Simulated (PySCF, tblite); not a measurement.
**CH₈F₂SeSi₃: geometry, infrared bands and NMR shifts**

What infrared bands and NMR shifts should CH₈F₂SeSi₃ (`F[SiH2][C@H](F)[SiH2][Se][SiH3]`) show?

Programs: tblite 0.8.0 and PySCF 2.14.0, with density-fitted response routines of our own. Each step states its level of theory. These are calculated values for one molecule in the gas phase, unless marked as measured. Atoms count from 0, in the outputs and in this text.

### 1 The starting structure

15 atoms, charge 0, multiplicity 1; geometry from: force field or distance geometry start.

Bonds of the start (Å): F0–Si1 1.69, Si1–C2 1.89, C2–F3 1.36, C2–Si4 1.86, Si4–Se5 2.27, Se5–Si6 2.29, Si1–H7 1.45, Si1–H8 1.48, C2–H9 1.11, Si4–H10 1.46, Si4–H11 1.49, Si6–H12 1.46, Si6–H13 1.48, Si6–H14 1.47.

### 2 Relaxing the molecule with GFN2-xTB

Job settings and geometry (Å):

```
{"job": {"kind": "relax", "xc": "GFN2-xTB", "basis": "xTB"}, "charge": 0, "multiplicity": 1}
F     -2.458600     0.360600    -2.210300
Si    -2.811700     0.081700    -0.583200
C     -1.344700    -0.900500     0.097000
F     -1.287300    -0.735900     1.448900
Si     0.152400    -0.208300    -0.773200
Se     1.190900     1.142200     0.732100
Si     3.228900     0.188500     1.167700
H     -4.065700    -0.637500    -0.454400
H     -2.848900     1.358000     0.158900
H     -1.443500    -1.969200    -0.167900
H      1.028000    -1.261500    -1.290100
H     -0.304500     0.614800    -1.922600
H      4.263700     1.205900     1.312500
H      3.611900    -0.678300     0.035800
H      3.084500    -0.563900     2.427000
```

Started as:

```console
OMP_NUM_THREADS=1 python probes_run.py task.json out
```

The driver reads the jobs from task.json and runs them one after another.

Output:

```text
step      E/eV     max force
  0    -656.92299    1.888
  1    -657.05049    1.250
  2    -657.12713    0.873
  3    -657.15633    0.717
  4    -657.21878    0.518
  5    -657.24131    0.431
  6    -657.26350    0.385
  7    -657.27488    0.331
  8    -657.28617    0.251
  9    -657.29358    0.234
 10    -657.29946    0.192
 11    -657.30372    0.204
 12    -657.30767    0.168
 13    -657.31200    0.196
 14    -657.31638    0.166
 15    -657.32049    0.202
 16    -657.32510    0.210
 17    -657.33053    0.202
 18    -657.33566    0.196
 19    -657.33937    0.145
 20    -657.34170    0.130
 21    -657.34344    0.118
 22    -657.34524    0.116
 23    -657.34694    0.103
 24    -657.34832    0.091
 25    -657.34935    0.088
 26    -657.35019    0.077
 27    -657.35102    0.086
 28    -657.35190    0.085
 29    -657.35274    0.089
 30    -657.35345    0.076
 31    -657.35394    0.049
 32    -657.35429    0.052
 33    -657.35465    0.060
 34    -657.35508    0.078
 35    -657.35561    0.079
 36    -657.35619    0.060
 37    -657.35672    0.059
 38    -657.35728    0.093
 39    -657.35803    0.142
 40    -657.35910    0.172
 41    -657.36033    0.156
 42    -657.36143    0.098
 43    -657.36235    0.066
 44    -657.36328    0.092
 45    -657.36461    0.138
 46    -657.36663    0.162
 47    -657.36900    0.140
 48    -657.37100    0.097
 49    -657.37272    0.115
 50    -657.37455    0.110
 51    -657.37674    0.118
 52    -657.37897    0.107
 53    -657.38008    0.229
 54    -657.38292    0.150
 55    -657.38466    0.110
 56    -657.38650    0.085
 57    -657.38759    0.096
 58    -657.38843    0.089
 59    -657.38975    0.137
 60    -657.39152    0.170
 61    -657.39443    0.169
 62    -657.39802    0.180
 63    -657.40117    0.137
 64    -657.40301    0.162
 65    -657.40452    0.118
 66    -657.40620    0.102
 67    -657.40837    0.102
 68    -657.41067    0.130
 69    -657.41377    0.106
 70    -657.41604    0.100
 71    -657.41738    0.078
 72    -657.41837    0.066
 73    -657.41892    0.079
 74    -657.41984    0.087
 75    -657.42105    0.084
 76    -657.42262    0.089
 77    -657.42403    0.099
 78    -657.42485    0.072
 79    -657.42513    0.076
 80    -657.42552    0.057
 81    -657.42587    0.056
 82    -657.42691    0.056
 83    -657.42783    0.068
 84    -657.42889    0.064
 85    -657.42943    0.045
 86    -657.42971    0.045
 87    -657.43001    0.040
 88    -657.43059    0.057
 89    -657.43143    0.065
 90    -657.43229    0.063
 91    -657.43292    0.047
 92    -657.43336    0.047
 93    -657.43366    0.045
 94    -657.43414    0.043
 95    -657.43473    0.049
 96    -657.43591    0.059
 97    -657.43744    0.092
 98    -657.43877    0.111
 99    -657.43876    0.158
100    -657.44042    0.086
101    -657.44110    0.062
102    -657.44219    0.048
103    -657.44376    0.064
104    -657.44520    0.090
105    -657.44684    0.093
106    -657.44865    0.083
107    -657.45082    0.081
108    -657.45312    0.113
109    -657.45390    0.165
110    -657.45541    0.105
111    -657.45683    0.094
112    -657.45816    0.082
113    -657.45965    0.087
114    -657.46075    0.057
115    -657.46176    0.071
116    -657.46286    0.076
117    -657.46375    0.065
118    -657.46428    0.060
119    -657.46469    0.034
120    -657.46490    0.024
121    -657.46502    0.024
122    -657.46516    0.022
123    -657.46526    0.021
124    -657.46541    0.030
125    -657.46563    0.036
126    -657.46593    0.038
127    -657.46624    0.037
128    -657.46645    0.027
129    -657.46657    0.027
130    -657.46669    0.028
131    -657.46684    0.033
132    -657.46707    0.036
133    -657.46733    0.050
134    -657.46763    0.053
135    -657.46794    0.044
136    -657.46822    0.039
137    -657.46841    0.024
138    -657.46851    0.023
139    -657.46856    0.020
140    -657.46862    0.018
141    -657.46870    0.021
142    -657.46882    0.020
143    -657.46894    0.022
144    -657.46905    0.023
145    -657.46915    0.023
146    -657.46922    0.019
147    -657.46927    0.015
148    -657.46932    0.014
149    -657.46936    0.020
150    -657.46944    0.025
151    -657.46956    0.034
152    -657.46975    0.046
153    -657.46999    0.049
154    -657.47026    0.035
155    -657.47049    0.039
156    -657.47067    0.033
157    -657.47082    0.032
158    -657.47098    0.038
159    -657.47118    0.038
160    -657.47138    0.060
161    -657.47172    0.051
162    -657.47230    0.053
163    -657.47283    0.057
164    -657.47342    0.063
165    -657.47373    0.054
166    -657.47366    0.076
167    -657.47413    0.024
168    -657.47422    0.023
169    -657.47437    0.027
170    -657.47447    0.028
171    -657.47468    0.031
172    -657.47507    0.045
173    -657.47585    0.080
174    -657.47698    0.102
175    -657.47816    0.108
176    -657.47788    0.224
177    -657.48032    0.070
178    -657.48122    0.054
179    -657.48254    0.157
180    -657.48384    0.099
181    -657.48710    0.106
182    -657.49044    0.189
183    -657.49098    0.273
184    -657.49502    0.149
185    -657.49598    0.132
186    -657.49692    0.122
187    -657.49804    0.056
188    -657.49863    0.094
189    -657.49925    0.068
190    -657.49991    0.057
191    -657.50047    0.086
192    -657.50110    0.057
193    -657.50158    0.056
194    -657.50196    0.046
195    -657.50223    0.045
196    -657.50251    0.032
197    -657.50274    0.041
198    -657.50306    0.052
199    -657.50347    0.055
200    -657.50389    0.046
201    -657.50416    0.031
202    -657.50429    0.035
203    -657.50438    0.020
204    -657.50443    0.014
205    -657.50451    0.015
206    -657.50453    0.014
207    -657.50456    0.012
208    -657.50458    0.012
209    -657.50460    0.009
```

The steps of the relaxation: (not every step is listed)

| step | energy from step 0 (eV) | largest force (eV/Å) |
| --- | --- | --- |
| 0 | 0.0000 | 1.8877 |
| 1 | -0.1275 | 1.2503 |
| 2 | -0.2041 | 0.8729 |
| 3 | -0.2333 | 0.7166 |
| 4 | -0.2958 | 0.5185 |
| 5 | -0.3183 | 0.4306 |
| 6 | -0.3405 | 0.3855 |
| 7 | -0.3519 | 0.3314 |
| 8 | -0.3632 | 0.2512 |
| 27 | -0.4280 | 0.0865 |
| 46 | -0.4436 | 0.1616 |
| 65 | -0.4815 | 0.1185 |
| 84 | -0.5059 | 0.0637 |
| 103 | -0.5208 | 0.0643 |
| 122 | -0.5422 | 0.0217 |
| 141 | -0.5457 | 0.0213 |
| 160 | -0.5484 | 0.0597 |
| 179 | -0.5595 | 0.1565 |
| 198 | -0.5801 | 0.0521 |
| 204 | -0.5814 | 0.0140 |
| 205 | -0.5815 | 0.0150 |
| 206 | -0.5815 | 0.0145 |
| 207 | -0.5816 | 0.0118 |
| 208 | -0.5816 | 0.0123 |
| 209 | -0.5816 | 0.0095 |

Close pairs (by a distance rule), those that changed most:

| bond | before (Å) | after (Å) | change (Å) |
| --- | --- | --- | --- |
| F0–Si1 | 1.688 | 1.611 | -0.078 |
| C2–Si4 | 1.865 | 1.924 | +0.059 |
| C2–F3 | 1.363 | 1.404 | +0.040 |
| Si4–H11 | 1.486 | 1.455 | -0.031 |
| Si1–H8 | 1.477 | 1.452 | -0.025 |
| Si6–H13 | 1.476 | 1.455 | -0.021 |
| Si1–C2 | 1.892 | 1.912 | +0.020 |
| Si6–H14 | 1.474 | 1.458 | -0.016 |

The end geometry stands in the next job.

### 3 Harmonic vibrations with GFN2-xTB

Job settings and geometry (Å):

```
{"job": {"kind": "ir", "xc": "GFN2-xTB", "basis": "xTB"}, "charge": 0, "multiplicity": 1}
F     -3.024222     0.493016    -1.138032
Si    -2.159601     0.249463     0.198724
C     -0.872462    -1.052542    -0.351928
F     -0.195634    -1.544907     0.774786
Si     0.459907    -0.488238    -1.620267
Se     1.694341     1.208716    -0.755497
Si     2.170819     0.442345     1.366364
H     -3.073789    -0.300923     1.185349
H     -1.563583     1.527096     0.544821
H     -1.392906    -1.921987    -0.767689
H      1.327807    -1.636486    -1.883450
H     -0.197224     0.033202    -2.809244
H      3.247583     1.328712     1.789731
H      2.597936    -0.944645     1.256824
H      0.976614     0.603856     2.187598
```

Output:

```text
mode    cm-1     km/mol
  1      29.8      1.40
  2      34.9      0.50
  3      59.1      6.97
  4      77.8      1.51
  5     102.4      1.05
  6     120.8      9.54
  7     160.9      0.40
  8     206.0      9.75
  9     262.8      3.74
 10     323.5     16.58
 11     339.0     41.17
 12     362.2     23.07
 13     462.8     44.96
 14     475.4     31.40
 15     512.4     37.90
 16     530.4     37.74
 17     538.7     37.83
 18     569.8     13.58
 19     598.8     22.29
 20     691.6    576.63
 21     707.5    117.69
 22     731.6    124.57
 23     748.5    595.91
 24     752.4    225.77
 25     762.1     22.09
 26     772.7    400.41
 27     814.9    147.87
 28     828.9    193.96
 29     982.7     21.71
 30    1066.1     46.60
 31    1248.1     21.84
 32    2258.9    212.64
 33    2300.5    209.87
 34    2313.6    255.70
 35    2327.3    156.03
 36    2335.4    231.61
 37    2347.7    377.56
 38    2366.9    115.78
 39    2906.8     36.07
```

The strongest bands and the atoms that carry them (share of the mass-weighted mode):

| cm⁻¹ | km/mol | atoms |
| --- | --- | --- |
| 692 | 576.6 | H10 23 %, H8 21 %, H11 19 %, C2 11 % |
| 748 | 595.9 | H12 36 %, H13 32 %, H14 20 % |
| 752 | 225.8 | H13 55 %, H14 18 %, H12 17 % |
| 773 | 400.4 | H14 31 %, H12 26 %, H7 17 %, H8 16 % |
| 2259 | 212.6 | H10 96 % |
| 2314 | 255.7 | H12 93 % |
| 2335 | 231.6 | H11 73 %, H13 16 % |
| 2348 | 377.6 | H7 75 %, H8 16 % |

### 4 NMR shieldings: PBE0/pcSseg-1

The job, as its differences from that of step 3:

```diff
@@ -1,2 +1,2 @@
-{"job": {"kind": "ir", "xc": "GFN2-xTB", "basis": "xTB"}, "charge": 0, "multiplicity": 1}
+{"job": {"kind": "nmr", "xc": "PBE0", "basis": "pcSseg-1"}, "charge": 0, "multiplicity": 1}
 F     -3.024222     0.493016    -1.138032
```

Level: GIAO PBE0/pcSseg-1 NMR shielding, non-relativistic, gas phase.

Output:

```text
coarse grid: 62128 points
cycle   1  E = -3511.4376082146  dE = -6.528e-01  |g| = 9.168e-01  |ddm| = 3.656e+00
cycle   2  E = -3511.3674857016  dE =  7.012e-02  |g| = 1.038e+00  |ddm| = 1.207e+00
cycle   3  E = -3511.5143980317  dE = -1.469e-01  |g| = 2.189e-01  |ddm| = 8.121e-01
cycle   4  E = -3511.5207522872  dE = -6.354e-03  |g| = 3.602e-02  |ddm| = 1.340e-01
cycle   5  E = -3511.5209117122  dE = -1.594e-04  |g| = 1.058e-02  |ddm| = 3.135e-02
cycle   6  E = -3511.5209378997  dE = -2.619e-05  |g| = 2.418e-03  |ddm| = 1.073e-02
cycle   7  E = -3511.5209389433  dE = -1.044e-06  |g| = 9.892e-04  |ddm| = 2.585e-03
final grid: 126248 points
cycle   8  E = -3511.5209639895  dE =  7.303e-08  |g| = 1.461e-03  |ddm| = 2.589e-03
cycle   9  E = -3511.5209636374  dE =  3.521e-07  |g| = 2.144e-03  |ddm| = 2.400e-03
cycle  10  E = -3511.5209643196  dE = -6.822e-07  |g| = 9.715e-05  |ddm| = 1.386e-03
cycle  11  E = -3511.5209643222  dE = -2.651e-09  |g| = 1.171e-05  |ddm| = 1.089e-04
cycle  12  E = -3511.5209643222  dE = -2.365e-11  |g| = 5.783e-06  |ddm| = 1.421e-05
converged SCF energy = -3511.5209643222

GIAO shielding tensors (ppm)
atom      isotropic    diamagn.    paramagn.     s11        s22        s33       span
  0 F      404.113     466.202     -62.089    377.733    396.691    437.914     60.181
  1 Si     356.790     877.418    -520.628    311.851    352.288    406.230     94.379
  2 C      101.945     254.353    -152.408     52.205     74.291    179.339    127.135
  3 F      480.944     475.863       5.081    417.794    490.147    534.893    117.099
  4 Si     379.193     879.979    -500.786    323.047    390.752    423.782    100.735
  5 Se    2442.088    3004.588    -562.500   2314.278   2448.039   2563.947    249.669
  6 Si     407.769     879.666    -471.896    375.634    403.312    444.363     68.729
  7 H       26.427      28.286      -1.859     22.918     24.816     31.547      8.628
  8 H       26.273      29.941      -3.668     22.434     27.239     29.147      6.712
  9 H       26.214      29.739      -3.524     23.091     25.660     29.891      6.800
 10 H       26.274      28.781      -2.507     21.069     24.347     33.406     12.337
 11 H       26.678      28.951      -2.273     22.888     24.377     32.769      9.882
 12 H       27.129      28.575      -1.446     22.503     24.746     34.138     11.635
 13 H       26.999      29.453      -2.454     23.308     24.711     32.979      9.672
 14 H       27.271      30.481      -3.211     22.807     26.114     32.891     10.085
```

It took 72 s on 1 thread of Arm Neoverse N1, shared host; peak memory 1 GiB.

Shifts follow as δ = σ(reference) − σ, with reference shieldings (ppm) from runs at the same level and on the same kind of geometry: 1H TMS 31.72, 13C TMS 186.9, 29Si TMS 349.2, 19F CFCl3 170.9, 77Se Me2Se 1758. The references are single molecules in the gas phase, so shifts against H2O, NH3, PH3, H3PO4 or CFCl3 are not on the usual liquid scales and can be off by tens of ppm. Atoms listed in one row are averaged.

| atoms | environment | σ (ppm) | δ (ppm) |
| --- | --- | --- | --- |
| C2 | sp3 CH bonded to F and 2 Si | 101.9 | 85.0 |
| H9 | hydrogen on an sp3 CH bonded to F and 2 Si | 26.21 | 5.50 |
| H8 | hydrogen on a silicon bonded to C, F | 26.27 | 5.44 |
| H10 | hydrogen on a silicon bonded to C, Se | 26.27 | 5.44 |
| H7 | hydrogen on a silicon bonded to C, F | 26.43 | 5.29 |
| H11 | hydrogen on a silicon bonded to C, Se | 26.68 | 5.04 |
| H12, H13, H14 | hydrogen on a silicon bonded to Se | 27.13 | 4.58 |
| F0 | fluorine bonded to Si | 404.1 | -233.2 |
| F3 | fluorine on an sp3 carbon | 480.9 | -310.0 |
| Si1 | silicon bonded to C, F, 2 H | 356.8 | -7.6 |
| Si4 | silicon bonded to C, Se, 2 H | 379.2 | -30.0 |
| Si6 | silicon bonded to Se, 3 H | 407.8 | -58.6 |
| Se5 | selenium bonded to 2 Si | 2442 | -684 |

Charges from the same density, by scheme (e):

| atoms | Mulliken | IAO | Hirshfeld | ESP fit |
| --- | --- | --- | --- | --- |
| F0 | -0.43 | -0.54 | -0.20 | -0.32 |
| Si1 | 0.94 | 1.09 | 0.42 | 0.68 |
| C2 | -0.39 | -0.39 | -0.12 | -0.32 |
| F3 | -0.34 | -0.32 | -0.10 | -0.17 |
| Si4 | 0.63 | 0.62 | 0.29 | 0.29 |
| Se5 | -0.63 | -0.34 | -0.13 | -0.28 |
| Si6 | 0.52 | 0.50 | 0.28 | 0.25 |

Mayer bond orders: F0–Si1 0.91, Si1–C2 0.86, C2–F3 0.78, C2–Si4 0.85, Si4–Se5 0.96, Se5–Si6 0.90.

### 5 Summary of results

```
                                                              quantity                                   value
                             strongest single infrared mode (GFN2-xTB)                    748 cm⁻¹, 596 km/mol
                                          zero-point energy (GFN2-xTB)                           50.1 kcal/mol
                                13C shifts against TMS (PBE0/pcSseg-1)                                85.0 ppm
1H shifts against TMS (PBE0/pcSseg-1, means over atoms taken as alike)  5.50, 5.44, 5.44, 5.29, 5.04, 4.58 ppm
                              19F shifts against CFCl3 (PBE0/pcSseg-1)                      -233.2, -310.0 ppm
                               29Si shifts against TMS (PBE0/pcSseg-1)                  -7.6, -30.0, -58.6 ppm
                             77Se shifts against Me2Se (PBE0/pcSseg-1)                                -684 ppm
```

**Reading.** The optimisation took 209 steps and gained 0.582 eV; among the close pairs (by a distance rule), F0–Si1 changed most, from 1.688 to 1.611 Å. All 39 modes are real, so the xTB geometry is a minimum. GFN2-xTB is a fitted tight-binding method: band positions and strengths are rough. Its intensities can rank the bands wrongly. The most deshielded hydrogen is H9 (hydrogen on an sp3 CH bonded to F and 2 Si), at 5.50 ppm: its carbon carries F, an electronegative neighbour. At PBE0/pcSseg-1: The widest tensor belongs to Se5: span 250 ppm, with a paramagnetic part of -562 ppm. Spin-orbit coupling is left out, which matters for shieldings and couplings at and beside the heavy atoms.
